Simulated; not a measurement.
# CaZn2Sb2: relaxing cell and atoms, phonons and elastic constants, part 2 of 3

The task, for CaZn2Sb2: 4 runs in a chain (relaxing cell and atoms, phonons and elastic constants).

DFT PBEsol, scalar-relativistic, plane waves, PAW. Earlier steps stand in the parts before.

**3. Phonons**

It takes the final geometry of step 2.

File input.yaml:

```yaml
crystal:
  lattice:
    - [4.4113020358, 2.887e-07, 0.0]
    - [-2.2056512679, 3.8202994824, 0.0]
    - [0.0, 0.0, 7.3406941687]
  atoms:
    - { symbol: Ca, position: [0.0, 0.0, 0.0] }
    - { symbol: Zn, position: [0.3333333333, 0.6666666667, 0.6324046459] }
    - { symbol: Zn, position: [0.6666666667, 0.3333333333, 0.3675953541] }
    - { symbol: Sb, position: [0.3333333333, 0.6666666667, 0.2565270641] }
    - { symbol: Sb, position: [0.6666666667, 0.3333333333, 0.7434729359] }
scf:
  occupations: { method: fermi_dirac, width: 0.05 }
output:
  eigenvalues: true
hamiltonian:
  xc: pbesol
phonons:
  method: fd
  supercell: [1, 1, 1]
  amplitude: 0.01
  eigenvectors: true
kpoints:
  mp_grid: { grid: [12, 12, 6] }
```

Launch:

```sh
$ dft run input.yaml --threads 8 --pin off --max-ram 16384MiB --backend cpu --events-out ev --progress --plain --runs-dir out
```

The log of the run:

```text
Warning: RAYON_NUM_THREADS=8 ignored (pool sized by the plan → 8); use --threads N
Engine: dft, x86_64-unknown-linux-gnu
Pseudopotentials: kind: paw
Pseudopotential: Ca, paw, valence charge 10, recommended cutoff 420 eV (normal), Ca.paw
Pseudopotential: Zn, paw, valence charge 12, recommended cutoff 420 eV (normal), Zn.paw
Pseudopotential: Sb, paw, valence charge 15, recommended cutoff 420 eV (normal), Sb.paw
Functional definition: PBEsol
  exchange = pbesol_x
  correlation = pbesol_c
Crystal: 5 atoms, lattice volume = 123.709 Å³
Basis set: ecut = 420 eV, 2443 PW (Γ), exchange–correlation on 60×60×100 points (8 copies of the dense FFT grid, shifted against one another)
Bands: 39, of which v1, the nominal top of the filled ones, is band 32 counted from 1 (31 counted from 0)
Symmetry: 12 space group operations
k-points: 100 of 864
Non-local potential: Ca, projectors of the file, l = 0: 3, l = 1: 2, l = 2: 2
Non-local potential: Zn, projectors of the file, l = 0: 2, l = 1: 2, l = 2: 3, l = 3: 1
Non-local potential: Sb, projectors of the file, l = 0: 2, l = 1: 2, l = 2: 2, l = 3: 2
PAW form: soft (Blöchl's): semilocal exchange-correlation on the pseudo side does not see the compensation charge
PAW frozen core: Ca, regenerated for the run's functional, and the local potential with it (the file was generated under x = pbe(κ = 0.804, μ = 0.2195149727645171), c = pbe(β = 0.06672455060314922))
PAW frozen core: Zn, regenerated for the run's functional, and the local potential with it (the file was generated under x = pbe(κ = 0.804, μ = 0.2195149727645171), c = pbe(β = 0.06672455060314922))
PAW frozen core: Sb, regenerated for the run's functional, and the local potential with it (the file was generated under x = pbe(κ = 0.804, μ = 0.2195149727645171), c = pbe(β = 0.06672455060314922))
PAW one-centre angular grid: Ca, 110 points (default); XC on 64 Gauss nodes
PAW one-centre angular grid: Zn, 590 points (default); XC on 64 Gauss nodes
PAW one-centre angular grid: Sb, 590 points (default); XC on 64 Gauss nodes
Initial density: superposition of atomic densities (neutral atoms: chi_scale 0, normalization atom), corrected by the library's trained network
Initial wavefunctions: pseudopotential atomic-orbital guess
Functional: x = pbesol(κ = 0.804, μ = 0.12345679012345678), c = pbesol(β = 0.046)
SCF iter   1: F=—  HF=-21173.915178 eV  |F-HF|=—  |Δ(HF+E_count)|=         —  Δρ=3.90e-3  dr2=1.80e-2  ethr=1.77e-3  ⟨swp⟩=9.4  Hψ=19983  notcnv=0  defer=5
preconditioner: auto → Kerker (q_TF=auto, 2.444 Å⁻¹)  [metal: Δε(μ)=0.110 eV  Ē_g=8.870 eV  σ=0.050 eV  W_gap=0.49  n_scr=34 (ndim 8)  ℏωp=20.0 eV  f_vac=0.025  D(μ)=0.23/eV (n_scr^D=0)]
SCF iter   2: F=—  HF=-21173.912441 eV  |F-HF|=—  |Δ(HF+E_count)|=   2.74e-3  Δρ=1.87e-3  dr2=6.80e-3  ethr=2.81e-5  ⟨swp⟩=2.0  Hψ=6934  notcnv=0  defer=134
SCF iter   3: F=—  HF=-21173.911768 eV  |F-HF|=—  |Δ(HF+E_count)|=   6.74e-4  Δρ=1.25e-3  dr2=2.96e-3  ethr=1.06e-5  ⟨swp⟩=2.3  Hψ=5710  notcnv=0  defer=134
SCF iter   4: F=—  HF=-21173.911311 eV  |F-HF|=—  |Δ(HF+E_count)|=   4.57e-4  Δρ=4.89e-4  dr2=5.84e-4  ethr=4.63e-6  ⟨swp⟩=2.1  Hψ=5505  notcnv=0  defer=134
SCF iter   5: F=—  HF=-21173.911359 eV  |F-HF|=—  |Δ(HF+E_count)|=   4.79e-5  Δρ=1.54e-4  dr2=6.75e-5  ethr=9.13e-7  ⟨swp⟩=2.0  Hψ=5332  notcnv=0  defer=134
SCF iter   6: F=—  HF=-21173.911374 eV  |F-HF|=—  |Δ(HF+E_count)|=   1.54e-5  Δρ=5.87e-5  dr2=1.39e-5  ethr=1.05e-7  ⟨swp⟩=2.0  Hψ=5557  notcnv=0  defer=134
SCF iter   7: F=—  HF=-21173.911379 eV  |F-HF|=—  |Δ(HF+E_count)|=   4.84e-6  Δρ=2.76e-5  dr2=3.00e-6  ethr=2.18e-8  ⟨swp⟩=2.1  Hψ=5445  notcnv=0  defer=134
SCF iter   8: F=—  HF=-21173.911379 eV  |F-HF|=—  |Δ(HF+E_count)|=   1.43e-7  Δρ=1.23e-5  dr2=4.74e-7  ethr=4.69e-9  ⟨swp⟩=2.0  Hψ=5622  notcnv=0  defer=135
SCF iter   9: F=—  HF=-21173.911379 eV  |F-HF|=—  |Δ(HF+E_count)|=   1.07e-8  Δρ=5.79e-6  dr2=6.61e-8  ethr=7.41e-10  ⟨swp⟩=2.0  Hψ=4274  notcnv=0  defer=135
SCF iter  10: F=—  HF=-21173.911379 eV  |F-HF|=—  |Δ(HF+E_count)|=   6.77e-9  Δρ=1.34e-6  dr2=1.74e-9  ethr=1.03e-10  ⟨swp⟩=2.0  Hψ=5359  notcnv=0  defer=135
SCF iter  11: F=-21173.911379 eV  HF=-21173.911379 eV  |F-HF|=3.02e-10  |Δ(HF+E_count)|=  9.20e-10  Δρ=5.65e-7  dr2=3.66e-10  ethr=1.56e-12  ⟨swp⟩=9.7  Hψ=15337  notcnv=0
SCF 1 converged in 11 iterations: F = -21173.911379 eV  dr2 = 3.66e-10
Symmetry: 2 space group operations
k-points: 242 of 864 (time reversal used)
Initial density: handed on by an earlier stage of this run
Initial wavefunctions: those handed on with the density
iter 1 solved again at ethr=3.29e-7 eV; its pass at ethr=3.10e-3 eV (dr2=2.11e-4 eV) is discarded
SCF iter   1: F=—  HF=-21173.911322 eV  |F-HF|=—  |Δ(HF+E_count)|=         —  Δρ=3.57e-4  dr2=2.69e-4  ethr=3.29e-7  ⟨swp⟩=2.9  Hψ=47697  notcnv=0  defer=356
preconditioner: auto → Kerker (q_TF=auto, 2.444 Å⁻¹)  [metal: Δε(μ)=0.111 eV  Ē_g=8.885 eV  σ=0.050 eV  W_gap=0.48  n_scr=34 (ndim 8)  ℏωp=20.0 eV  f_vac=0.022  D(μ)=0.22/eV (n_scr^D=0)]
SCF iter   2: F=—  HF=-21173.911265 eV  |F-HF|=—  |Δ(HF+E_count)|=   5.71e-5  Δρ=2.10e-4  dr2=1.08e-4  ethr=3.29e-7  ⟨swp⟩=2.0  Hψ=10102  notcnv=0  defer=356
SCF iter   3: F=—  HF=-21173.911230 eV  |F-HF|=—  |Δ(HF+E_count)|=   3.44e-5  Δρ=5.87e-5  dr2=9.02e-6  ethr=1.69e-7  ⟨swp⟩=2.0  Hψ=14156  notcnv=0  defer=356
SCF iter   4: F=—  HF=-21173.911218 eV  |F-HF|=—  |Δ(HF+E_count)|=   1.26e-5  Δρ=5.66e-5  dr2=4.43e-6  ethr=1.41e-8  ⟨swp⟩=2.0  Hψ=13633  notcnv=0  defer=356
SCF iter   5: F=—  HF=-21173.911217 eV  |F-HF|=—  |Δ(HF+E_count)|=   2.25e-7  Δρ=1.85e-5  dr2=1.17e-6  ethr=6.92e-9  ⟨swp⟩=2.0  Hψ=12686  notcnv=0  defer=356
SCF iter   6: F=—  HF=-21173.911217 eV  |F-HF|=—  |Δ(HF+E_count)|=   1.19e-7  Δρ=5.33e-6  dr2=1.53e-7  ethr=1.83e-9  ⟨swp⟩=2.0  Hψ=10996  notcnv=0  defer=356
SCF iter   7: F=—  HF=-21173.911217 eV  |F-HF|=—  |Δ(HF+E_count)|=   2.86e-8  Δρ=2.18e-6  dr2=2.02e-8  ethr=2.39e-10  ⟨swp⟩=2.0  Hψ=10392  notcnv=0  defer=356
SCF iter   8: F=—  HF=-21173.911217 eV  |F-HF|=—  |Δ(HF+E_count)|=   1.72e-9  Δρ=1.16e-6  dr2=2.33e-9  ethr=3.16e-11  ⟨swp⟩=2.3  Hψ=14360  notcnv=0  defer=356
SCF iter   9: F=—  HF=-21173.911217 eV  |F-HF|=—  |Δ(HF+E_count)|=  8.11e-10  Δρ=1.14e-6  dr2=1.02e-9  ethr=3.64e-12  ⟨swp⟩=2.3  Hψ=16375  notcnv=0  defer=356
SCF iter  10: F=—  HF=-21173.911217 eV  |F-HF|=—  |Δ(HF+E_count)|=  4.69e-10  Δρ=4.36e-7  dr2=1.72e-10  ethr=1.59e-12  ⟨swp⟩=2.0  Hψ=13332  notcnv=0  defer=356
SCF iter  11: F=-21173.911217 eV  HF=-21173.911217 eV  |F-HF|=3.64e-12  |Δ(HF+E_count)|=  4.00e-11  Δρ=1.19e-7  dr2=1.83e-11  ethr=1.00e-12  ⟨swp⟩=4.0  Hψ=30273  notcnv=0
SCF 2 converged in 11 iterations: F = -21173.911217 eV  dr2 = 1.83e-11
iter 1 solved again at ethr=1.63e-7 eV; its pass at ethr=3.10e-3 eV (dr2=1.04e-4 eV) is discarded
SCF iter   1: F=—  HF=-21173.911139 eV  |F-HF|=—  |Δ(HF+E_count)|=         —  Δρ=3.11e-4  dr2=9.37e-5  ethr=1.63e-7  ⟨swp⟩=2.2  Hψ=49700  notcnv=0  defer=349
preconditioner: auto → Kerker (q_TF=auto, 2.444 Å⁻¹)  [metal: Δε(μ)=0.113 eV  Ē_g=8.887 eV  σ=0.050 eV  W_gap=0.49  n_scr=34 (ndim 8)  ℏωp=20.0 eV  f_vac=0.022  D(μ)=0.22/eV (n_scr^D=0)]
SCF iter   2: F=—  HF=-21173.911110 eV  |F-HF|=—  |Δ(HF+E_count)|=   2.83e-5  Δρ=1.89e-4  dr2=4.02e-5  ethr=1.46e-7  ⟨swp⟩=1.0  Hψ=9080  notcnv=0  defer=349
SCF iter   3: F=—  HF=-21173.911103 eV  |F-HF|=—  |Δ(HF+E_count)|=   7.76e-6  Δρ=4.87e-5  dr2=3.93e-6  ethr=6.27e-8  ⟨swp⟩=2.7  Hψ=16020  notcnv=0  defer=349
SCF iter   4: F=—  HF=-21173.911102 eV  |F-HF|=—  |Δ(HF+E_count)|=   9.26e-7  Δρ=2.96e-5  dr2=2.02e-6  ethr=6.13e-9  ⟨swp⟩=2.0  Hψ=12945  notcnv=0  defer=349
SCF iter   5: F=—  HF=-21173.911101 eV  |F-HF|=—  |Δ(HF+E_count)|=   3.96e-7  Δρ=1.14e-5  dr2=6.33e-7  ethr=3.16e-9  ⟨swp⟩=2.0  Hψ=12466  notcnv=0  defer=349
SCF iter   6: F=—  HF=-21173.911101 eV  |F-HF|=—  |Δ(HF+E_count)|=   1.27e-7  Δρ=3.55e-6  dr2=1.27e-7  ethr=9.89e-10  ⟨swp⟩=3.0  Hψ=16574  notcnv=0  defer=349
SCF iter   7: F=—  HF=-21173.911101 eV  |F-HF|=—  |Δ(HF+E_count)|=   2.80e-8  Δρ=1.72e-6  dr2=1.95e-8  ethr=1.99e-10  ⟨swp⟩=2.0  Hψ=10331  notcnv=0  defer=349
SCF iter   8: F=—  HF=-21173.911101 eV  |F-HF|=—  |Δ(HF+E_count)|=   4.50e-9  Δρ=1.08e-6  dr2=2.04e-9  ethr=3.05e-11  ⟨swp⟩=2.3  Hψ=13504  notcnv=0  defer=349
SCF iter   9: F=—  HF=-21173.911101 eV  |F-HF|=—  |Δ(HF+E_count)|=  3.46e-10  Δρ=1.39e-6  dr2=1.57e-9  ethr=3.19e-12  ⟨swp⟩=2.0  Hψ=13418  notcnv=0  defer=349
SCF iter  10: F=-21173.911101 eV  HF=-21173.911101 eV  |F-HF|=1.46e-11  |Δ(HF+E_count)|=  9.20e-10  Δρ=2.02e-7  dr2=7.10e-11  ethr=1.00e-12  ⟨swp⟩=3.8  Hψ=36573  notcnv=0
SCF 3 converged in 10 iterations: F = -21173.911101 eV  dr2 = 7.10e-11
iter 1 solved again at ethr=2.98e-10 eV; its pass at ethr=3.10e-3 eV (dr2=1.91e-7 eV) is discarded
SCF iter   1: F=—  HF=-21173.911118 eV  |F-HF|=—  |Δ(HF+E_count)|=         —  Δρ=1.23e-5  dr2=5.99e-8  ethr=2.98e-10  ⟨swp⟩=3.1  Hψ=48835  notcnv=0  defer=347
preconditioner: auto → Kerker (q_TF=auto, 2.444 Å⁻¹)  [metal: Δε(μ)=0.103 eV  Ē_g=8.884 eV  σ=0.050 eV  W_gap=0.45  n_scr=34 (ndim 8)  ℏωp=20.0 eV  f_vac=0.022  D(μ)=0.22/eV (n_scr^D=0)]
SCF iter   2: F=—  HF=-21173.911104 eV  |F-HF|=—  |Δ(HF+E_count)|=   1.38e-5  Δρ=6.85e-6  dr2=2.02e-8  ethr=9.36e-11  ⟨swp⟩=2.9  Hψ=14747  notcnv=0  defer=347
SCF iter   3: F=—  HF=-21173.911104 eV  |F-HF|=—  |Δ(HF+E_count)|=  3.02e-10  Δρ=2.41e-6  dr2=4.88e-9  ethr=3.15e-11  ⟨swp⟩=2.0  Hψ=12818  notcnv=0  defer=347
SCF iter   4: F=—  HF=-21173.911104 eV  |F-HF|=—  |Δ(HF+E_count)|=   2.65e-9  Δρ=5.99e-7  dr2=6.08e-10  ethr=7.62e-12  ⟨swp⟩=2.0  Hψ=13247  notcnv=0  defer=347
SCF iter   5: F=—  HF=-21173.911104 eV  |F-HF|=—  |Δ(HF+E_count)|=  5.09e-11  Δρ=1.89e-7  dr2=1.38e-10  ethr=1.00e-12  ⟨swp⟩=2.7  Hψ=14054  notcnv=0  defer=347
SCF iter   6: F=-21173.911104 eV  HF=-21173.911104 eV  |F-HF|=3.64e-11  |Δ(HF+E_count)|=  1.46e-11  Δρ=7.46e-8  dr2=3.58e-11  ethr=1.00e-12  ⟨swp⟩=4.0  Hψ=30269  notcnv=0
SCF 4 converged in 6 iterations: F = -21173.911104 eV  dr2 = 3.58e-11
iter 1 solved again at ethr=7.13e-8 eV; its pass at ethr=3.10e-3 eV (dr2=4.56e-5 eV) is discarded
SCF iter   1: F=—  HF=-21173.911197 eV  |F-HF|=—  |Δ(HF+E_count)|=         —  Δρ=2.25e-4  dr2=4.00e-5  ethr=7.13e-8  ⟨swp⟩=3.0  Hψ=44897  notcnv=0  defer=292
preconditioner: auto → Kerker (q_TF=auto, 2.444 Å⁻¹)  [metal: Δε(μ)=0.107 eV  Ē_g=8.885 eV  σ=0.050 eV  W_gap=0.46  n_scr=34 (ndim 8)  ℏωp=20.0 eV  f_vac=0.022  D(μ)=0.22/eV (n_scr^D=0)]
SCF iter   2: F=—  HF=-21173.911178 eV  |F-HF|=—  |Δ(HF+E_count)|=   1.92e-5  Δρ=1.23e-4  dr2=1.89e-5  ethr=6.25e-8  ⟨swp⟩=1.0  Hψ=9080  notcnv=0  defer=292
SCF iter   3: F=—  HF=-21173.911177 eV  |F-HF|=—  |Δ(HF+E_count)|=   4.33e-7  Δρ=3.77e-5  dr2=5.06e-6  ethr=2.95e-8  ⟨swp⟩=2.0  Hψ=12914  notcnv=0  defer=292
SCF iter   4: F=—  HF=-21173.911177 eV  |F-HF|=—  |Δ(HF+E_count)|=   4.14e-8  Δρ=2.71e-5  dr2=2.29e-6  ethr=7.90e-9  ⟨swp⟩=2.0  Hψ=12925  notcnv=0  defer=292
SCF iter   5: F=—  HF=-21173.911177 eV  |F-HF|=—  |Δ(HF+E_count)|=   6.22e-7  Δρ=9.05e-6  dr2=6.54e-7  ethr=3.57e-9  ⟨swp⟩=2.0  Hψ=12944  notcnv=0  defer=292
SCF iter   6: F=—  HF=-21173.911177 eV  |F-HF|=—  |Δ(HF+E_count)|=   1.65e-7  Δρ=3.64e-6  dr2=8.45e-8  ethr=1.02e-9  ⟨swp⟩=2.0  Hψ=10316  notcnv=0  defer=292
SCF iter   7: F=—  HF=-21173.911177 eV  |F-HF|=—  |Δ(HF+E_count)|=   1.85e-8  Δρ=1.62e-6  dr2=7.11e-9  ethr=1.32e-10  ⟨swp⟩=2.7  Hψ=15912  notcnv=0  defer=292
SCF iter   8: F=—  HF=-21173.911177 eV  |F-HF|=—  |Δ(HF+E_count)|=  3.02e-10  Δρ=1.34e-6  dr2=1.72e-9  ethr=1.11e-11  ⟨swp⟩=2.0  Hψ=13251  notcnv=0  defer=292
SCF iter   9: F=—  HF=-21173.911177 eV  |F-HF|=—  |Δ(HF+E_count)|=  5.60e-10  Δρ=7.04e-7  dr2=6.28e-10  ethr=2.68e-12  ⟨swp⟩=2.0  Hψ=13329  notcnv=0  defer=292
SCF iter  10: F=—  HF=-21173.911177 eV  |F-HF|=—  |Δ(HF+E_count)|=  1.46e-10  Δρ=2.68e-7  dr2=1.33e-10  ethr=1.00e-12  ⟨swp⟩=2.0  Hψ=11823  notcnv=0  defer=292
SCF iter  11: F=-21173.911177 eV  HF=-21173.911177 eV  |F-HF|=3.64e-12  |Δ(HF+E_count)|=  1.82e-11  Δρ=5.53e-8  dr2=7.65e-12  ethr=1.00e-12  ⟨swp⟩=4.0  Hψ=30268  notcnv=0
SCF 5 converged in 11 iterations: F = -21173.911177 eV  dr2 = 7.65e-12
iter 1 solved again at ethr=5.19e-11 eV; its pass at ethr=3.10e-3 eV (dr2=3.32e-8 eV) is discarded
SCF iter   1: F=—  HF=-21173.911195 eV  |F-HF|=—  |Δ(HF+E_count)|=         —  Δρ=1.37e-5  dr2=8.88e-8  ethr=5.19e-11  ⟨swp⟩=4.0  Hψ=44338  notcnv=0  defer=293
preconditioner: auto → Kerker (q_TF=auto, 2.444 Å⁻¹)  [metal: Δε(μ)=0.107 eV  Ē_g=8.885 eV  σ=0.050 eV  W_gap=0.47  n_scr=34 (ndim 8)  ℏωp=20.0 eV  f_vac=0.022  D(μ)=0.22/eV (n_scr^D=0)]
SCF iter   2: F=—  HF=-21173.911181 eV  |F-HF|=—  |Δ(HF+E_count)|=   1.47e-5  Δρ=3.80e-6  dr2=5.54e-9  ethr=5.19e-11  ⟨swp⟩=2.0  Hψ=13392  notcnv=0  defer=293
SCF iter   3: F=—  HF=-21173.911181 eV  |F-HF|=—  |Δ(HF+E_count)|=   4.39e-9  Δρ=3.04e-6  dr2=4.53e-9  ethr=8.65e-12  ⟨swp⟩=2.0  Hψ=13205  notcnv=0  defer=293
SCF iter   4: F=—  HF=-21173.911181 eV  |F-HF|=—  |Δ(HF+E_count)|=  5.09e-10  Δρ=8.30e-7  dr2=5.23e-10  ethr=7.08e-12  ⟨swp⟩=2.0  Hψ=11502  notcnv=0  defer=293
SCF iter   5: F=-21173.911181 eV  HF=-21173.911181 eV  |F-HF|=1.46e-11  |Δ(HF+E_count)|=  1.96e-10  Δρ=2.22e-7  dr2=4.84e-11  ethr=1.00e-12  ⟨swp⟩=5.0  Hψ=34450  notcnv=0
SCF 6 converged in 5 iterations: F = -21173.911181 eV  dr2 = 4.84e-11
SCF converged after 11 iterations
Free energy (F): -21173.911379 eV
Harris-Foulkes:  -21173.911379 eV  (|F-HF|=3.02e-10)
Internal energy: -21173.909433 eV  (E = F + TS)
E sigma→0 (E₀):  -21173.910406 eV
Entropy (-TS):   -0.001946 eV (-0.389 meV/atom)
Fermi energy:    9.167828 eV
--- Per-component energies (eV) ---
  E_band       = -430.162999
  E_kinetic    = 958.547009
  E_local      = -7773.560918  (includes V_loc(G=0)·N_el)
  E_nonlocal   = 2023.506408
  E_hartree    = 3340.163179
  E_xc         = -683.336820
  E_vxc        = -470.266972  (∫ρ·V_xc dr)
  E_paw        = -13419.502235  (= ΣΔE_a)
  E_vpaw       = -1848.714975  (= ΣTr[D̂ρ^β])
  E_aug_tail   = -0.000755  (compensation charges beyond the density's cutoff)
  E_ewald      = -5622.102518
  E_core_change = 2.377218  (= ΣΔE_core)
  E_smearing   = -0.001946  (= −TS)
  E_closure    = -0.000000  (closes the sum)
  Σ components = -21173.911379   (vs F -21173.911379, Δ=0.00e0)
--- Forces (eV/Å), atoms counted from 1 ---
  atom   1  Ca     0.00000000    -0.00000000     0.00000000
  atom   2  Zn     0.00000000    -0.00000000     0.00002376
  atom   3  Zn     0.00000000     0.00000000    -0.00002376
  atom   4  Sb     0.00000000    -0.00000000     0.00001054
  atom   5  Sb    -0.00000000     0.00000000    -0.00001054
  max |Σ_I F_I| component: 3.70e-17 eV/Å
--- Band table (eV; the first three rows and the last of 100) ---
  k-point 0: bands = ["-32.2024", "-19.4619", "-19.4619", "-19.4619", "-19.4619", "-19.4395", "-19.4389", "-19.4323", "-19.4323", "-19.4307", "-19.4307", "-13.3462", "-13.2888", "-13.2888", "-2.0199", "-0.8193", "1.4109", "1.4109", "1.4536", "1.4536", "1.5971", "1.5971", "1.6639", "1.7064", "1.7544", "1.7544", "3.7783", "7.7516", "7.7516", "8.9841", "9.2648", "9.2648", "9.2795", "10.4910", "10.8832", "11.1954", "11.1954", "11.9233", "11.9233"]
  k-point 1: bands = ["-32.2024", "-19.4625", "-19.4625", "-19.4613", "-19.4613", "-19.4394", "-19.4389", "-19.4322", "-19.4322", "-19.4308", "-19.4308", "-13.3463", "-13.2888", "-13.2888", "-1.9699", "-0.9036", "1.4098", "1.4098", "1.4541", "1.4541", "1.5980", "1.5980", "1.6306", "1.6799", "1.7539", "1.7539", "4.0489", "7.8192", "7.8192", "8.4527", "9.0557", "9.0878", "9.0878", "10.8238", "11.2544", "11.2546", "11.2546", "11.9785", "11.9785"]
  k-point 2: bands = ["-32.2024", "-19.4630", "-19.4630", "-19.4608", "-19.4608", "-19.4393", "-19.4390", "-19.4319", "-19.4319", "-19.4310", "-19.4310", "-13.3463", "-13.2888", "-13.2888", "-1.8404", "-1.1000", "1.4076", "1.4076", "1.4551", "1.4551", "1.5448", "1.5997", "1.5997", "1.6740", "1.7529", "1.7529", "4.6883", "7.3713", "8.0169", "8.0169", "8.7132", "8.7132", "9.1070", "10.7230", "11.2342", "11.2342", "12.0308", "12.3634", "12.3634"]
  k-point 99: bands = ["-32.2002", "-19.4617", "-19.4609", "-19.4609", "-19.4588", "-19.4370", "-19.4370", "-19.4318", "-19.4314", "-19.4314", "-19.4308", "-13.3315", "-13.3194", "-13.3194", "-0.5484", "-0.5484", "1.4994", "1.5333", "1.5333", "1.5364", "1.5631", "1.6160", "1.6160", "1.6961", "1.9488", "1.9488", "3.7662", "3.7662", "5.2550", "5.9820", "7.3555", "7.3555", "10.4385", "10.4385", "12.0578", "12.7468", "12.7468", "12.9343", "13.5168"]
--- Phonons: 5 displaced members + reference (amplitude 0.01 Å, Σ member SCF iterations 43) ---
  symmetry images taken by strict's conditions (phonons.symmetry_images: auto; settled by no image being taken that strict refuses)
  ASR residual: 2.218e-4 → 0.000e0 eV/Å²; symmetrization residual: 1.766e-4 eV/Å²
  largest component of a force at the reference: 2.4e-5 eV/Å
  ASR residual per site (eV/Å²): 2.22e-4 1.07e-4 1.07e-4 2.16e-4 2.16e-4
  Γ frequencies (cm⁻¹): 0.00 0.00 0.00 41.06 41.06 96.72 134.93 134.93 140.42 141.51 170.07 170.07 171.79 171.79 184.69
  density of states and harmonic sums: on the 16×16×9 q-mesh, interpolated from the force constants of a 1×1×1 supercell (no non-analytic term)
  largest difference from the sums on the solved wave vectors: F 5.29e-1 eV, S 7.87e-4 and C_V 2.58e-4 eV/K
  zero-point energy: 0.112353 eV/cell   skipped modes (ω ≤ 0): 11, of them read as no rigid motion or as one in doubt: 8 (6.944e-3 modes/cell left out, lowest -14.80 cm⁻¹)   left out of the sums: 5.50e-4 of the cell's modes: C_V's classical limit lies that fraction below 3 k_B per atom; for a crystal, a wire or a layer, F and S can be off by more, and a phonons.interpolated_qmesh denser along its periods is the remedy for the sampling
```

It took 97 s on 8 threads of Intel Xeon Platinum 8259CL at 2.50GHz (Skylake/Cascade Lake), shared host; peak memory 1.4 GiB.

The optical modes at Γ, the three translations left out (i: imaginary):

```csv
cm⁻¹,modes
41,2
97,1
135,2
140,1
142,1
170,2
172,2
185,1
```

Displacements in the lowest optical mode (41 cm⁻¹), eigenvector over the root of the mass, scaled so that the longest move is 1. It is one member of a degenerate level, so its direction within the level is arbitrary.

```csv
atom,x,y,z
Ca1,0.00,0.00,0.00
Zn2,-0.06,-1.00,0.00
Zn3,0.06,1.00,0.00
Sb4,0.06,0.92,0.00
Sb5,-0.06,-0.92,0.00
```

Displacements in the highest mode (185 cm⁻¹), eigenvector over the root of the mass, scaled so that the longest move is 1.

```csv
atom,x,y,z
Ca1,0.00,0.00,-1.00
Zn2,0.00,0.00,0.30
Zn3,0.00,0.00,0.30
Sb4,0.00,0.00,0.00
Sb5,0.00,0.00,0.00
```

[end of part 2 of 3]
